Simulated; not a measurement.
# B10Pb: from a guess to a relaxed structure, part 3 of 4

Aim: relax a trial structure of B10Pb and see where it ends.

DFT PBE, scalar-relativistic, plane waves, PAW.

## 4. Full relaxation

The end of the coarse run is made exact in the group found at a tolerance of 0.06 Å and reduced to its primitive cell.

Contents of input.yaml:

```yaml
crystal:
  lattice:
    - [5.2650714467, 0.0, 0.0]
    - [-2.6325357233, 4.5596856255, 0.0]
    - [0.0, 0.0, 4.3831052477]
  atoms:
    - { symbol: B, position: [0.7905991476, 0.2094008524, 0.0] }
    - { symbol: B, position: [0.7905991476, 0.5811982952, 0.0] }
    - { symbol: B, position: [0.4188017048, 0.2094008524, 0.0] }
    - { symbol: B, position: [0.2094008524, 0.7905991476, 0.0] }
    - { symbol: B, position: [0.2094008524, 0.4188017048, 0.0] }
    - { symbol: B, position: [0.5811982952, 0.7905991476, 0.0] }
    - { symbol: B, position: [0.3333333333, 0.6666666667, 0.3164290731] }
    - { symbol: B, position: [0.3333333333, 0.6666666667, 0.6835709269] }
    - { symbol: B, position: [0.6666666667, 0.3333333333, 0.6835709269] }
    - { symbol: B, position: [0.6666666667, 0.3333333333, 0.3164290731] }
    - { symbol: Pb, position: [0.0, 0.0, 0.5] }
basis:
  ecutwfc: 420
kpoints:
  mp_grid: { grid: [12, 12, 8] }
hamiltonian:
  xc: pbe
scf:
  occupations: { method: gaussian, width: 0.1 }
output:
  forces: true
  stress: true
  eigenvalues: true
  write_density: true
  write_potential: true
  elf: true
  volumetric_format: npy
relax:
  adjacent_minimum: "off"
  f_tol: 0.01
  max_steps: 80
  cell: { stress_tol: 0.05 }
```

Command:

```console
> dft run input.yaml --threads 1 --pin off --max-ram 2560MiB --backend cpu --events-out ev --progress --plain --runs-dir out
```

What it wrote:

```text
Warning: RAYON_NUM_THREADS=1 ignored (pool sized by the plan → 1); use --threads N
[... 9 set-up lines as earlier in the session ...]
Crystal: 11 atoms, lattice volume = 105.226 Å³
Basis set: ecut = 420 eV, 2049 PW (Γ), exchange–correlation on 72×72×60 points (8 copies of the dense FFT grid, shifted against one another)
Bands: 33, of which v1, the nominal top of the filled ones, is band 22 counted from 1 (21 counted from 0)
[... 1 set-up line as earlier in the session ...]
Space group: P6/mmm (ITA 191), of the structure as read, at distance tolerance 4.7e-5 Å
k-points: 95 of 1152
[... 8 set-up lines as earlier in the session ...]
SCF iter   1: F=—  HF=-13456.856649 eV  |F-HF|=—  |Δ(HF+E_count)|=         —  Δρ=5.37e-3  dr2=5.00e-2  ethr=1.77e-3  ⟨swp⟩=7.1  Hψ=17701  notcnv=0  defer=79
preconditioner: auto → Kerker (q_TF=auto, 2.359 Å⁻¹)  [metal: Δε(μ)=0.011 eV  Ē_g=12.283 eV  σ=0.100 eV  W_gap=0.06  n_scr=20 (ndim 8)  ℏωp=24.0 eV  f_vac=0.000  D(μ)=3.83/eV (n_scr^D=26)]
SCF iter   2: F=—  HF=-13456.848410 eV  |F-HF|=—  |Δ(HF+E_count)|=   8.24e-3  Δρ=2.95e-3  dr2=1.33e-2  ethr=1.14e-4  ⟨swp⟩=1.1  Hψ=3948  notcnv=0  defer=135
SCF iter   3: F=—  HF=-13456.846307 eV  |F-HF|=—  |Δ(HF+E_count)|=   2.10e-3  Δρ=4.80e-4  dr2=3.79e-4  ethr=3.02e-5  ⟨swp⟩=2.2  Hψ=4260  notcnv=0  defer=135
SCF iter   4: F=—  HF=-13456.846239 eV  |F-HF|=—  |Δ(HF+E_count)|=   6.79e-5  Δρ=1.15e-4  dr2=3.26e-5  ethr=8.61e-7  ⟨swp⟩=2.3  Hψ=4207  notcnv=0  defer=135
SCF iter   5: F=—  HF=-13456.846238 eV  |F-HF|=—  |Δ(HF+E_count)|=   7.65e-7  Δρ=3.93e-5  dr2=2.25e-6  ethr=7.42e-8  ⟨swp⟩=2.2  Hψ=4273  notcnv=0  defer=135
SCF iter   6: F=-13456.846238 eV  HF=-13456.846238 eV  |F-HF|=3.11e-8  |Δ(HF+E_count)|=   6.17e-8  Δρ=8.77e-6  dr2=8.46e-8  ethr=2.27e-10  ⟨swp⟩=13.3  Hψ=25087  notcnv=0
SCF 1 converged in 6 iterations: F = -13456.846238 eV  dr2 = 8.46e-8
relax step   1: F+E_penalty+E_count = -13456.84623836 eV  Δ(F+E_penalty+E_count) = +0.000e0 eV  max|allowed force component| = 5.214e-2 eV/Å  Δτ_max = 0.0000 Å  P = -0.113 GPa  Ω = 105.226 Å³  (6 SCF iters, dr2 threshold 1.00e-7 eV, accepted)
Crystal: 11 atoms, lattice volume = 105.095 Å³
[... 2 set-up lines as earlier in the session ...]
iter 1 solved again at ethr=2.97e-7 eV; its pass at ethr=3.10e-3 eV (dr2=1.31e-4 eV) is discarded
SCF iter   1: F=—  HF=-13456.846879 eV  |F-HF|=—  |Δ(HF+E_count)|=         —  Δρ=3.35e-4  dr2=1.40e-4  ethr=2.97e-7  ⟨swp⟩=2.1  Hψ=13068  notcnv=0
preconditioner: auto → Kerker (q_TF=auto, 2.360 Å⁻¹)  [metal: Δε(μ)=0.004 eV  Ē_g=12.289 eV  σ=0.100 eV  W_gap=0.02  n_scr=20 (ndim 8)  ℏωp=24.0 eV  f_vac=0.000  D(μ)=3.97/eV (n_scr^D=26)]
SCF iter   2: F=—  HF=-13456.846847 eV  |F-HF|=—  |Δ(HF+E_count)|=   3.16e-5  Δρ=1.77e-4  dr2=4.01e-5  ethr=2.97e-7  ⟨swp⟩=1.0  Hψ=3135  notcnv=0
SCF iter   3: F=—  HF=-13456.846833 eV  |F-HF|=—  |Δ(HF+E_count)|=   1.44e-5  Δρ=1.49e-5  dr2=4.58e-7  ethr=9.11e-8  ⟨swp⟩=2.1  Hψ=4252  notcnv=0
SCF iter   4: F=-13456.846833 eV  HF=-13456.846833 eV  |F-HF|=1.28e-8  |Δ(HF+E_count)|=   7.97e-8  Δρ=2.78e-6  dr2=1.82e-8  ethr=3.86e-10  ⟨swp⟩=10.4  Hψ=20856  notcnv=0
SCF 2 converged in 4 iterations: F = -13456.846833 eV  dr2 = 1.82e-8
relax step   2: F+E_penalty+E_count = -13456.84683255 eV  Δ(F+E_penalty+E_count) = -5.942e-4 eV  max|allowed force component| = 4.239e-2 eV/Å  Δτ_max = 0.0012 Å  P = +0.041 GPa  Ω = 105.095 Å³  energy of the carried Pulay correction = +1.835e-4 eV  (4 SCF iters, dr2 threshold 1.70e-7 eV, accepted)
Crystal: 11 atoms, lattice volume = 104.914 Å³
iter 1 solved again at ethr=3.25e-6 eV; its pass at ethr=3.10e-3 eV (dr2=1.43e-3 eV) is discarded
SCF iter   1: F=—  HF=-13456.848158 eV  |F-HF|=—  |Δ(HF+E_count)|=         —  Δρ=1.01e-3  dr2=1.50e-3  ethr=3.25e-6  ⟨swp⟩=1.2  Hψ=12393  notcnv=0
preconditioner: auto → Kerker (q_TF=auto, 2.360 Å⁻¹)  [metal: Δε(μ)=0.018 eV  Ē_g=12.290 eV  σ=0.100 eV  W_gap=0.10  n_scr=20 (ndim 8)  ℏωp=24.0 eV  f_vac=0.000  D(μ)=3.87/eV (n_scr^D=26)]
SCF iter   2: F=—  HF=-13456.847804 eV  |F-HF|=—  |Δ(HF+E_count)|=   3.54e-4  Δρ=5.13e-4  dr2=3.99e-4  ethr=3.25e-6  ⟨swp⟩=1.0  Hψ=3135  notcnv=0
SCF iter   3: F=—  HF=-13456.847670 eV  |F-HF|=—  |Δ(HF+E_count)|=   1.34e-4  Δρ=2.57e-5  dr2=4.97e-7  ethr=9.07e-7  ⟨swp⟩=2.1  Hψ=4259  notcnv=0
SCF iter   4: F=—  HF=-13456.847671 eV  |F-HF|=—  |Δ(HF+E_count)|=   1.57e-6  Δρ=9.26e-6  dr2=7.27e-8  ethr=2.55e-10  ⟨swp⟩=11.6  Hψ=23672  notcnv=0
SCF iter   5: F=-13456.847671 eV  HF=-13456.847671 eV  |F-HF|=5.71e-10  |Δ(HF+E_count)|=   1.83e-8  Δρ=1.56e-6  dr2=2.93e-9  ethr=1.65e-10  ⟨swp⟩=5.2  Hψ=16751  notcnv=0
SCF 3 converged in 5 iterations: F = -13456.847671 eV  dr2 = 2.93e-9
relax step   3: F+E_penalty+E_count = -13456.84767132 eV  Δ(F+E_penalty+E_count) = -8.388e-4 eV  max|allowed force component| = 1.234e-2 eV/Å  Δτ_max = 0.0030 Å  P = +0.123 GPa  Ω = 104.914 Å³  energy of the carried Pulay correction = +4.367e-4 eV  (5 SCF iters, dr2 threshold 1.12e-7 eV, accepted)
Crystal: 11 atoms, lattice volume = 104.903 Å³
iter 1 solved again at ethr=1.08e-6 eV; its pass at ethr=3.10e-3 eV (dr2=4.74e-4 eV) is discarded
SCF iter   1: F=—  HF=-13456.847953 eV  |F-HF|=—  |Δ(HF+E_count)|=         —  Δρ=5.35e-4  dr2=4.91e-4  ethr=1.08e-6  ⟨swp⟩=1.9  Hψ=12475  notcnv=0
preconditioner: auto → Kerker (q_TF=auto, 2.360 Å⁻¹)  [metal: Δε(μ)=0.010 eV  Ē_g=12.288 eV  σ=0.100 eV  W_gap=0.06  n_scr=20 (ndim 8)  ℏωp=24.0 eV  f_vac=0.000  D(μ)=3.82/eV (n_scr^D=26)]
SCF iter   2: F=—  HF=-13456.847848 eV  |F-HF|=—  |Δ(HF+E_count)|=   1.05e-4  Δρ=2.70e-4  dr2=1.31e-4  ethr=1.08e-6  ⟨swp⟩=1.0  Hψ=3135  notcnv=0
SCF iter   3: F=—  HF=-13456.847806 eV  |F-HF|=—  |Δ(HF+E_count)|=   4.24e-5  Δρ=1.99e-5  dr2=9.01e-7  ethr=2.98e-7  ⟨swp⟩=2.1  Hψ=4246  notcnv=0
SCF iter   4: F=-13456.847805 eV  HF=-13456.847806 eV  |F-HF|=5.58e-8  |Δ(HF+E_count)|=   5.37e-8  Δρ=8.12e-6  dr2=1.28e-7  ethr=4.96e-10  ⟨swp⟩=11.5  Hψ=22777  notcnv=0
SCF 4 converged in 4 iterations: F = -13456.847805 eV  dr2 = 1.28e-7
relax step   4: F+E_penalty+E_count = -13456.84780548 eV  Δ(F+E_penalty+E_count) = -1.342e-4 eV  max|allowed force component| = 1.347e-3 eV/Å  Δτ_max = 0.0013 Å  P = +0.020 GPa  Ω = 104.903 Å³  energy of the carried Pulay correction = +4.529e-4 eV  (4 SCF iters, dr2 threshold 2.18e-7 eV, accepted)
Initial wavefunctions: pseudopotential atomic-orbital guess (no wavefunctions were taken with the density)
iter 1 solved again at ethr=5.55e-8 eV; its pass at ethr=3.10e-3 eV (dr2=2.44e-5 eV) is discarded
SCF iter   1: F=—  HF=-13456.847433 eV  |F-HF|=—  |Δ(HF+E_count)|=         —  Δρ=1.13e-5  dr2=1.42e-7  ethr=5.55e-8  ⟨swp⟩=3.1  Hψ=26397  notcnv=0
preconditioner: auto → Kerker (q_TF=auto, 2.360 Å⁻¹)  [metal: Δε(μ)=0.007 eV  Ē_g=12.288 eV  σ=0.100 eV  W_gap=0.04  n_scr=20 (ndim 8)  ℏωp=24.0 eV  f_vac=0.000  D(μ)=3.83/eV (n_scr^D=26)]
SCF iter   2: F=—  HF=-13456.847436 eV  |F-HF|=—  |Δ(HF+E_count)|=   3.40e-6  Δρ=6.89e-6  dr2=6.34e-8  ethr=3.23e-10  ⟨swp⟩=1.7  Hψ=3737  notcnv=0
SCF iter   3: F=—  HF=-13456.847436 eV  |F-HF|=—  |Δ(HF+E_count)|=   8.77e-9  Δρ=1.02e-6  dr2=1.42e-9  ethr=1.44e-10  ⟨swp⟩=2.4  Hψ=4320  notcnv=0
SCF iter   4: F=-13456.847436 eV  HF=-13456.847436 eV  |F-HF|=8.00e-11  |Δ(HF+E_count)|=  2.95e-10  Δρ=3.74e-7  dr2=5.54e-11  ethr=1.00e-12  ⟨swp⟩=7.3  Hψ=18293  notcnv=0
SCF 5 converged in 4 iterations: F = -13456.847436 eV  dr2 = 5.54e-11
relax step   5: F+E_penalty+E_count = -13456.84743600 eV  Δ(F+E_penalty+E_count) = +3.695e-4 eV  max|allowed force component| = 1.271e-3 eV/Å  Δτ_max = 0.0000 Å  P = +0.015 GPa  Ω = 104.903 Å³  stress off target by 7.18e-2 GPa  SCF on the basis re-selected at this cell (its energy is not comparable with the rows above)  (4 SCF iters)
basis re-selected at this cell: Δ(F+E_penalty+E_count) = +3.695e-4 eV, ΔP = -0.005 GPa vs the last step (what re-selecting the basis moved, of the pressure what is left beyond the Pulay correction that the steps carried, after the strain that the cell walked since its last selection, with what the two solves' SCF thresholds leave and, on support functions, any second-order correction that the steps lacked; it is no measure of the basis error at this ecutwfc). This SCF's stress stands 7.18e-2 GPa from its target on what of the cell is left free (relax.cell.stress_tol is 5.00e-2 GPa) and its largest allowed force component is 1.27e-3 eV/Å (relax.f_tol is 1.00e-2 eV/Å): not within both, so this SCF does not close the relaxation
Crystal: 11 atoms, lattice volume = 104.893 Å³
iter 1 solved again at ethr=1.98e-8 eV; its pass at ethr=3.10e-3 eV (dr2=8.72e-6 eV) is discarded
SCF iter   1: F=—  HF=-13456.847449 eV  |F-HF|=—  |Δ(HF+E_count)|=         —  Δρ=7.88e-5  dr2=9.08e-6  ethr=1.98e-8  ⟨swp⟩=2.4  Hψ=14453  notcnv=0
preconditioner: auto → Kerker (q_TF=auto, 2.361 Å⁻¹)  [metal: Δε(μ)=0.010 eV  Ē_g=12.287 eV  σ=0.100 eV  W_gap=0.06  n_scr=20 (ndim 8)  ℏωp=24.0 eV  f_vac=0.000  D(μ)=3.82/eV (n_scr^D=26)]
SCF iter   2: F=—  HF=-13456.847451 eV  |F-HF|=—  |Δ(HF+E_count)|=   1.59e-6  Δρ=3.87e-5  dr2=2.06e-6  ethr=1.98e-8  ⟨swp⟩=1.0  Hψ=3135  notcnv=0
SCF iter   3: F=—  HF=-13456.847450 eV  |F-HF|=—  |Δ(HF+E_count)|=   6.62e-7  Δρ=5.10e-6  dr2=4.50e-8  ethr=4.68e-9  ⟨swp⟩=2.4  Hψ=4636  notcnv=0
SCF iter   4: F=-13456.847450 eV  HF=-13456.847450 eV  |F-HF|=1.47e-9  |Δ(HF+E_count)|=   9.14e-9  Δρ=1.55e-6  dr2=4.23e-9  ethr=2.93e-11  ⟨swp⟩=8.9  Hψ=18493  notcnv=0
SCF 6 converged in 4 iterations: F = -13456.847450 eV  dr2 = 4.23e-9
relax step   6: F+E_penalty+E_count = -13456.84745024 eV  Δ(F+E_penalty+E_count) = -1.424e-5 eV  max|allowed force component| = 1.447e-3 eV/Å  Δτ_max = 0.0001 Å  P = +0.006 GPa  Ω = 104.893 Å³  energy of the carried Pulay correction = +9.091e-6 eV  (4 SCF iters, dr2 threshold 1.29e-8 eV, accepted)
iter 1 solved again at ethr=4.98e-8 eV; its pass at ethr=3.10e-3 eV (dr2=2.19e-5 eV) is discarded
SCF iter   1: F=—  HF=-13456.847448 eV  |F-HF|=—  |Δ(HF+E_count)|=         —  Δρ=1.70e-6  dr2=4.78e-9  ethr=4.98e-8  ⟨swp⟩=3.2  Hψ=26464  notcnv=0  defer=1
SCF iter   2: F=—  HF=-13456.847453 eV  |F-HF|=—  |Δ(HF+E_count)|=   4.42e-6  Δρ=1.10e-6  dr2=1.81e-9  ethr=1.09e-11  ⟨swp⟩=2.7  Hψ=5643  notcnv=0
SCF iter   3: F=—  HF=-13456.847453 eV  |F-HF|=—  |Δ(HF+E_count)|=  9.09e-11  Δρ=3.46e-7  dr2=2.52e-10  ethr=4.12e-12  ⟨swp⟩=2.0  Hψ=4794  notcnv=0
SCF iter   4: F=-13456.847453 eV  HF=-13456.847453 eV  |F-HF|=5.46e-12  |Δ(HF+E_count)|=  2.00e-11  Δρ=1.73e-7  dr2=2.44e-11  ethr=1.00e-12  ⟨swp⟩=8.9  Hψ=16093  notcnv=0
SCF 7 converged in 4 iterations: F = -13456.847453 eV  dr2 = 2.44e-11
relax step   7: F+E_penalty+E_count = -13456.84745283 eV  Δ(F+E_penalty+E_count) = -2.593e-6 eV  max|allowed force component| = 1.401e-3 eV/Å  Δτ_max = 0.0000 Å  P = +0.006 GPa  Ω = 104.893 Å³  stress off target by 7.61e-3 GPa  SCF on the basis re-selected at this cell (its energy is not comparable with the rows above)  (4 SCF iters)
basis re-selected at this cell: Δ(F+E_penalty+E_count) = -2.593e-6 eV, ΔP = -0.000 GPa vs the last step (what re-selecting the basis moved, of the pressure what is left beyond the Pulay correction that the steps carried, after the strain that the cell walked since its last selection, with what the two solves' SCF thresholds leave and, on support functions, any second-order correction that the steps lacked; it is no measure of the basis error at this ecutwfc). This SCF's stress stands 7.61e-3 GPa from its target on what of the cell is left free (relax.cell.stress_tol is 5.00e-2 GPa) and its largest allowed force component is 1.40e-3 eV/Å (relax.f_tol is 1.00e-2 eV/Å): within both
SCF converged after 4 iterations
Free energy (F): -13456.847453 eV
Harris-Foulkes:  -13456.847453 eV  (|F-HF|=5.46e-12)
Internal energy: -13456.828341 eV  (E = F + TS)
E sigma→0 (E₀):  -13456.837897 eV
Entropy (-TS):   -0.019111 eV (-1.737 meV/atom)
Fermi energy:    9.387344 eV
--- Per-component energies (eV) ---
  E_band       = 51.000351
  E_kinetic    = 756.759965
  E_local      = -1241.995636  (includes V_loc(G=0)·N_el)
  E_nonlocal   = 471.802373
  E_hartree    = 464.203562
  E_xc         = -537.640705
  E_vxc        = -507.812021  (∫ρ·V_xc dr)
  E_paw        = -11188.357513  (= ΣΔE_a)
  E_vpaw       = -356.161430  (= ΣTr[D̂ρ^β])
  E_aug_tail   = 0.000021  (compensation charges beyond the density's cutoff)
  E_ewald      = -2181.600409
  E_smearing   = -0.019111  (= −TS)
  E_closure    = 0.000000  (closes the sum)
  Σ components = -13456.847453   (vs F -13456.847453, Δ=0.00e0)
--- Forces (eV/Å), atoms counted from 1 ---
  atom   1  B     -0.00010559     0.00006097     0.00000000
  atom   2  B     -0.00000000    -0.00012193     0.00000000
  atom   3  B      0.00010559     0.00006097     0.00000000
  atom   4  B      0.00010559    -0.00006097     0.00000000
  atom   5  B      0.00000000     0.00012193     0.00000000
  atom   6  B     -0.00010559    -0.00006097     0.00000000
  atom   7  B     -0.00000000    -0.00000000     0.00140139
  atom   8  B     -0.00000000    -0.00000000    -0.00140139
  atom   9  B      0.00000000     0.00000000    -0.00140139
  atom  10  B      0.00000000     0.00000000     0.00140139
  atom  11  Pb     0.00000000     0.00000000     0.00000000
  max |Σ_I F_I| component: 4.51e-17 eV/Å
--- Stress (GPa, compression-positive) ---
        0.007608       0.000000       0.000000
        0.000000       0.007608       0.000000
        0.000000       0.000000       0.002867
  P = ⅓ Tr σ = 0.0060 GPa (0.060 kbar)
--- Band table (eV; the first three rows and the last of 95) ---
  k-point 0: bands = ["-7.3299", "-7.2947", "-7.2947", "-7.2699", "-7.2699", "-5.4093", "-2.1256", "0.1704", "1.2216", "1.2216", "1.5956", "2.6562", "2.6562", "3.0837", "4.3551", "4.8288", "6.4969", "8.4697", "8.4697", "8.7779", "8.7779", "9.2184", "9.2184", "10.2451", "10.2451", "10.9920", "11.3620", "12.7117", "12.7117", "16.1566", "16.1566", "18.2020", "18.2409"]
  k-point 1: bands = ["-7.3212", "-7.2991", "-7.2991", "-7.2691", "-7.2691", "-5.3492", "-2.0982", "-0.1844", "1.2673", "1.2673", "1.5582", "2.7539", "2.7539", "3.6603", "3.6792", "5.6207", "6.0378", "7.8044", "7.8044", "8.0429", "8.0429", "9.6953", "9.6953", "10.9996", "11.0846", "11.0846", "11.9059", "13.1262", "13.1262", "16.1576", "16.1576", "17.5587", "17.5587"]
  k-point 2: bands = ["-7.3097", "-7.3097", "-7.3004", "-7.2674", "-7.2674", "-5.1877", "-2.0289", "-0.9021", "1.3860", "1.3860", "1.7397", "2.9467", "3.0263", "3.0263", "4.7672", "5.1112", "6.5913", "6.8813", "6.8813", "7.0652", "7.0652", "10.1260", "10.1260", "11.0178", "12.5080", "12.5080", "13.0169", "14.0114", "14.0114", "16.1610", "16.1610", "16.6255", "16.6675"]
  k-point 94: bands = ["-7.3421", "-7.3421", "-7.2641", "-7.2625", "-7.2625", "-3.6886", "-3.6886", "-0.3987", "0.3389", "0.3389", "0.3918", "3.2960", "3.2960", "4.0813", "6.4158", "6.4158", "7.1268", "7.1268", "7.2513", "7.8347", "7.8347", "9.2947", "9.4107", "10.2215", "10.2215", "12.0178", "13.9069", "13.9069", "14.0629", "15.2350", "15.3056", "15.3056", "16.2872"]
--- Relaxed structure (5 steps of the walk, 5 accepted, 2 SCFs on fresh bases) ---
  F+E_penalty+E_count = -13456.84745283 eV   max|allowed force component| = 1.401e-3 eV/Å   (the final SCF, on the basis selected at the relaxed cell)
  cell:  # Å, volume = 104.8926 Å³
    - [5.255093446949004, -2.88128864690693e-11, 0.0]
    - [-2.627546723449549, 4.551044424333375, 0.0]
    - [0.0, 0.0, 4.385843539649176]
  atoms:
    - { symbol: B, position: [0.7912015693786335, 0.20879843062136652, 1.1243607932303151e-21] }
    - { symbol: B, position: [0.7912015693786334, 0.5824031387572668, 1.1243607932303151e-21] }
    - { symbol: B, position: [0.4175968612427331, 0.20879843062136647, 1.1243607932303151e-21] }
    - { symbol: B, position: [0.2087984306213664, 0.7912015693786334, 1.1243607932303151e-21] }
    - { symbol: B, position: [0.20879843062136644, 0.4175968612427329, 1.1243607932303151e-21] }
    - { symbol: B, position: [0.5824031387572668, 0.7912015693786333, 1.1243607932303151e-21] }
    - { symbol: B, position: [0.33333333333333326, 0.6666666666666666, 0.31692076801639973] }
    - { symbol: B, position: [0.33333333333333326, 0.6666666666666666, 0.6830792319836] }
    - { symbol: B, position: [0.6666666666666667, 0.33333333333333326, 0.6830792319836] }
    - { symbol: B, position: [0.6666666666666667, 0.33333333333333326, 0.31692076801639973] }
    - { symbol: Pb, position: [-3.3371471432211774e-20, -2.1346161541157474e-20, 0.49999999999999994] }
```

Wall time 5 min (1 thread of Arm Neoverse N1, shared host); peak memory 0.53 GiB.

Step by step:

```
step  energy from step 1 (eV/cell)  largest force component (eV/Å)  pressure (GPa)  volume (Å³)
   1                        0.0000                          0.0521           -0.11       105.23
   2                       -0.0006                          0.0424            0.04       105.09
   3                       -0.0014                          0.0123            0.12       104.91
   4                       -0.0016                          0.0013            0.02       104.90
   5                       -0.0012                          0.0013            0.01       104.90
   6                       -0.0012                          0.0014            0.01       104.89
   7                       -0.0012                          0.0014            0.01       104.89
```

Step 1 is the start. Steps 5, 7 each repeat the geometry before them on a plane-wave basis chosen anew, so the energy can jump there without any move.

|  | before | after | change |
| --- | --- | --- | --- |
| a (Å) | 5.265 | 5.255 | -0.2 % |
| b (Å) | 5.265 | 5.255 | -0.2 % |
| c (Å) | 4.383 | 4.386 | +0.1 % |
| volume (Å³/atom) | 9.57 | 9.54 | -0.3 % |
| shortest distance (Å) | 1.609 | 1.606 | -0.2 % |
| space group (0.01 Å) | P6/mmm | P6/mmm | same |

The run keeps the 24 symmetry operations of the start, so it could not have lowered the symmetry.

Density in a lattice plane of the grid's cell (edges 5.26 and 5.26 Å, at 0.000 of the third edge), which holds B.

Ten even steps from '0' (0.07 e/Å³) to '9' (0.70 e/Å³):
```
001246898643346898642100
012479998644578998632100
235787788656787788642111
457864588778853698643333
789965788788856998766666
899988887788889998888888
777777777777777789987998
555567777765555689745887
334568898754334688547864
234688888643234688888643
346874588643345789886543
578854798655556777776555
789978998777777777777777
888888889998888778888999
766666789965888788756998
433334689635887788546875
211124688778765688778753
000123689987544689997421
000124689864334689864210
000124788643234688742100
```
Columns run along the first of these edges and rows up along the second, over one cell in 24 and 20 even steps from the bottom left corner. Atoms in the plane (fractional): B at (0.79, 0.21), B at (0.79, 0.58), B at (0.42, 0.21), B at (0.21, 0.79), B at (0.21, 0.42), B at (0.58, 0.79).

ELF in the same plane.

Ten even steps from ' ' (0.01) to '@' (0.89):
```
  ..::++##%%@@@@%%**==----==##%%@@@@%%##==::..  
::--++**##**++++++++======++++++**####**==::....
++**##**--..  ..--++++++==::    ::++##**++==----
%%%%##==      ..==++++==::      --##%%%%##******
@@@@##--    ..--++++++--..    --##@@@@%%######%%
@@@@##--..::==========--::..==##@@@@@@##++++%%@@
@@%%**====++++======++++==++**%%@@%%++::..--##@@
##++====++++++==++++++++==++**####==..    --**##
------==++========++==------==++==..    ..--++++
::--====--::..::==++==--::--==++==::..::--====--
--++++--..    ..==++==------==++========++==----
####**--    ..==####**++==++++++++==++++++====++
@@@@##--..::++%%@@%%**++==++++======++++====**%%
@@@@%%++++##@@@@@@##==..::--==========::..--##@@
@@%%######%%@@@@##--    ..--++++++--..    --##@@
%%******##%%%%##--      ::==++++==..      ==##%%
++----==++**##++::    ::==++++++--..  ..--**##**
::....::==**####**++++++======++++++++**##**++--
    ..::==##%%@@@@%%##==----==**%%@@@@%%##++::..
    ..--**%%@@@@@@%%++--::--++%%@@@@@@%%**--..  
```
Columns run along the first of these edges and rows up along the second, over one cell in 24 and 20 even steps from the bottom left corner. Atoms in the plane (fractional): B at (0.79, 0.21), B at (0.79, 0.58), B at (0.42, 0.21), B at (0.21, 0.79), B at (0.21, 0.42), B at (0.58, 0.79).

Both are smooth fields of the valence electrons: close to the nuclei they are not physical.

Maxima of ELF outside the ion cores: 0.94 on the B–B line, 0.8 Å from B.

(Part 3 of 4 ends here.)
